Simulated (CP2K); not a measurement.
# MNDO run of BHOF2 (difluorohydroxyborane)

Aim: the energy change on altering one bond length of BHOF2 (difluorohydroxyborane) at MNDO, from 2 runs. 

The calculation is run with CP2K 2026.2.

1 further run of the same task is left out (it didn't finish).

### Step 1. The system as given

BHOF2 has 5 atoms, charge 0, and is taken as a singlet. As SMILES, `OB(F)F`. The coordinates come from a GFN2-xTB relaxation.

Bond lengths: O1–B2 1.319 Å, B2–F3 1.314 Å, B2–F4 1.327 Å, O1–H5 0.958 Å. Angles: O1–B2–F3 121.0°, O1–B2–F4 123.1°, F3–B2–F4 115.9°, B2–O1–H5 117.7°.

### Step 2. Energy and forces at MNDO

qs.inp reads:

```
&FORCE_EVAL
 METHOD QS
 &DFT
  &QS
   METHOD MNDO
   EPS_DEFAULT 1.0E-10
   &SE
    &COULOMB
     CUTOFF [angstrom] 50
     RC_RANGE [angstrom] 0
    &END
    &EXCHANGE
     CUTOFF [angstrom] 50
     RC_RANGE [angstrom] 0
    &END
   &END
  &END
  &POISSON
   PERIODIC NONE
   POISSON_SOLVER ANALYTIC
  &END
  &SCF
   SCF_GUESS ATOMIC
   EPS_SCF 1.0E-06
   MAX_SCF 80
   ADDED_MOS 2
   &DIAGONALIZATION
    ALGORITHM STANDARD
   &END
   &MIXING
    METHOD DIRECT_P_MIXING
    ALPHA 0.4
   &END
  &END
  &PRINT
   &MOMENTS
    PERIODIC F
    REFERENCE COM
    MAX_MOMENT 1
   &END
   &MO ON
    ENERGIES T
    OCCUPATION_NUMBERS T
    NDIGITS 6
    &EACH
     QS_SCF 0
    &END
    ADD_LAST NUMERIC
   &END
   &HIRSHFELD OFF
   &END
  &END
 &END
 &SUBSYS
  &CELL
   ABC 13.2 14.5 13.9
   PERIODIC NONE
  &END
  &COORD
   O      0.031910     0.983470     0.158720
   B      0.104930    -0.333240     0.136890
   F      0.724520    -0.991730     1.090370
   F     -0.428080    -1.073520    -0.827330
   H     -0.433280     1.415020    -0.558650
  &END
  &TOPOLOGY
   &CENTER_COORDINATES
   &END
  &END
 &END
 &PRINT
  &FORCES ON
  &END
 &END
&END
&GLOBAL
 PROJECT qs
 RUN_TYPE ENERGY_FORCE
 PRINT_LEVEL MEDIUM
&END
```

Launch:

```console
$ OMP_NUM_THREADS=1 cp2k.psmp qs.inp > qs.out
```

Log:

```text
CP2K| version string:                                       CP2K version 2026.2
[...]
 GLOBAL| Method name                                                        CP2K
[...]
 GLOBAL| Run type                                                   ENERGY_FORCE
[...]
                             - Atoms:                                          5
[...]
                             - Spherical basis functions:                     17
[...]
 Number of electrons:                                                         24
[...]
     1 P_Mix/Diag. 0.40E+00    0.0     0.63414740       -45.4096269825 -4.54E+01
[...]
    15 DIIS/Diag.  0.10E-06    0.0     0.00000006       -50.3737477267 -1.83E-12
  *** SCF run converged in    15 steps ***
  Core-core repulsion energy [eV]:                           1476.42358080433519
  Core Hamiltonian energy [eV]:                             -2310.68934089489221
  Two-electron integral energy [eV]:                        -1072.94725118795714
  Electronic energy [eV]:                                   -2847.16296648887055
  Total energy [eV]:                                        -1370.73938568453536
  Atomic reference energy [eV]:                              1359.82317706725780
  Heat of formation [kcal/mol]:                              -251.73377090653614
[...]
 SE_DIPOLE| Moment [Debye]          0.85874142      -1.78963220       1.21368785
 SE_DIPOLE| Derivative [a.u.]       0.00000000       0.00000000       0.00000000
 ENERGY| Total FORCE_EVAL ( QS ) energy [hartree]            -50.373747726698973
 FORCES| Atomic forces [hartree/bohr]
 FORCES|   Atom     x               y               z               |f|
 FORCES|      1 -8.71942588E-03  5.55233936E-02 -8.13064677E-03   5.67889342E-02
 FORCES|      2 -6.36436574E-06 -5.14019796E-02 -5.77688096E-03   5.17255827E-02
 FORCES|      3  5.83097121E-03 -2.08671012E-04  9.63775827E-03   1.12663283E-02
 FORCES|      4 -3.28567252E-03 -1.04496027E-03 -5.46615344E-03   6.46269443E-03
 FORCES|      5  6.18049155E-03 -2.86778274E-03  9.73592289E-03   1.18832171E-02
 FORCES| Sum    -1.66533454E-16  3.88578059E-16 -5.55111512E-17
 FORCES| Total atomic force                                       4.26389243E-16
[...]
```

It took 1.4 s on 1 thread of Intel Xeon Platinum 8259CL at 2.50GHz (Skylake/Cascade Lake), shared host; peak memory 0.19 GiB.

### Step 3. The distorted shape

qs.inp reads:

```
&GLOBAL
    PROJECT_NAME qs
    RUN_TYPE ENERGY_FORCE
    PRINT_LEVEL MEDIUM
&END

&FORCE_EVAL
    METHOD QS
    &DFT
        CHARGE 0
        MULTIPLICITY 1
        &QS
            METHOD MNDO
            EPS_DEFAULT 1.0E-10
            &SE
                &COULOMB
                    CUTOFF [angstrom] 50
                    RC_RANGE [angstrom] 0
                &END
                &EXCHANGE
                    CUTOFF [angstrom] 50
                    RC_RANGE [angstrom] 0
                &END
            &END
        &END
        &POISSON
            PERIODIC NONE
            POISSON_SOLVER ANALYTIC
        &END
        &SCF
            SCF_GUESS ATOMIC
            EPS_SCF 1.0E-06
            MAX_SCF 80
            ADDED_MOS 2
            &DIAGONALIZATION
                ALGORITHM STANDARD
            &END
            &MIXING
                METHOD DIRECT_P_MIXING
                ALPHA 0.4
            &END
        &END
        &PRINT
            &MOMENTS
                PERIODIC F
                REFERENCE COM
                MAX_MOMENT 1
            &END
            &MO ON
                ENERGIES T
                OCCUPATION_NUMBERS T
                NDIGITS 6
                &EACH
                    QS_SCF 0
                &END
                ADD_LAST NUMERIC
            &END
            &HIRSHFELD OFF
            &END
        &END
    &END
    &SUBSYS
        &CELL
            ABC [angstrom] 13.2 14.8 13.9
            PERIODIC NONE
        &END
        &COORD
            O      0.017306     1.246815     0.163086
            B      0.104930    -0.333240     0.136890
            F      0.724520    -0.991730     1.090370
            F     -0.428080    -1.073520    -0.827330
            H     -0.447884     1.678365    -0.554284
        &END
        &TOPOLOGY
            &CENTER_COORDINATES
            &END
        &END
    &END
    &PRINT
        &FORCES ON
        &END
    &END
&END
```

Launch:

```console
$ OMP_NUM_THREADS=1 cp2k.psmp -i qs.inp -o qs.out
```

Log:

```text
CP2K| version string:                                       CP2K version 2026.2
[...]
 GLOBAL| Method name                                                        CP2K
[...]
 GLOBAL| Run type                                                   ENERGY_FORCE
[...]
                             - Atoms:                                          5
[...]
                             - Spherical basis functions:                     17
[...]
 Number of electrons:                                                         24
[...]
     1 P_Mix/Diag. 0.40E+00    0.0     0.65515528       -45.6301196077 -4.56E+01
[...]
    15 DIIS/Diag.  0.32E-06    0.0     0.00000061       -50.3374034346 -3.39E-11
  *** SCF run converged in    15 steps ***
  Core-core repulsion energy [eV]:                           1408.22599121902340
  Core Hamiltonian energy [eV]:                             -2303.65301973858686
  Two-electron integral energy [eV]:                         -948.64675736078516
  Electronic energy [eV]:                                   -2777.97639841897899
  Total energy [eV]:                                        -1369.75040719995582
  Atomic reference energy [eV]:                              1359.82317706725780
  Heat of formation [kcal/mol]:                              -228.92738345122862
[...]
 SE_DIPOLE| Moment [Debye]          0.74807258      -0.75097243       1.14385143
 SE_DIPOLE| Derivative [a.u.]       0.00000000       0.00000000       0.00000000
 ENERGY| Total FORCE_EVAL ( QS ) energy [hartree]            -50.337403434553956
 FORCES| Atomic forces [hartree/bohr]
 FORCES|   Atom     x               y               z               |f|
 FORCES|      1  7.24038292E-03 -1.24245837E-01 -1.39079969E-03   1.24464395E-01
 FORCES|      2 -1.42106720E-02  1.03245189E-01 -1.24537407E-02   1.04960030E-01
 FORCES|      3 -4.86690935E-03  2.08640885E-02 -5.74642365E-03   2.21814873E-02
 FORCES|      4  5.18406824E-03  2.28342477E-02  1.11509502E-02   2.59349402E-02
 FORCES|      5  6.65313021E-03 -2.26976878E-02  8.44001391E-03   2.51134029E-02
 FORCES| Sum     7.49400542E-16  2.77555756E-16 -5.55111512E-17
 FORCES| Total atomic force                                       8.01074190E-16
[...]
```

Wall time 1.6 s (1 thread of Intel Xeon Platinum 8259CL at 2.50GHz (Skylake/Cascade Lake), shared host); peak memory 0.18 GiB.

### Step 4. What came out

At MNDO:

```
                                                         quantity            value
                                        first shape: total energy     -50.37375 Eh
                                       first shape: dipole moment           2.33 D
                                         first shape: HOMO energy        -14.04 eV
                                         first shape: LUMO energy          2.00 eV
                                       first shape: HOMO–LUMO gap         16.04 eV
           first shape: heat of formation at this unrelaxed shape  -251.7 kcal/mol
                            first shape: largest force on an atom       2.920 eV/Å
                                    distorted shape: total energy     -50.33740 Eh
                                   distorted shape: dipole moment           1.56 D
                                     distorted shape: HOMO energy        -12.96 eV
                                     distorted shape: LUMO energy          0.87 eV
                                   distorted shape: HOMO–LUMO gap         13.83 eV
       distorted shape: heat of formation at this unrelaxed shape  -228.9 kcal/mol
                        distorted shape: largest force on an atom       6.400 eV/Å
energy change with the O1–B2 bond stretched from 1.319 to 1.583 Å         0.989 eV
```

**Reading.** With the O1–B2 bond stretched from 1.319 to 1.583 Å the energy rises by 0.99 eV (22.8 kcal/mol). The first shape isn't relaxed at this level, so the change isn't measured from a minimum. The largest force (first shape) is 2.92 eV/Å: the shape isn't a stationary point for this species at this level.
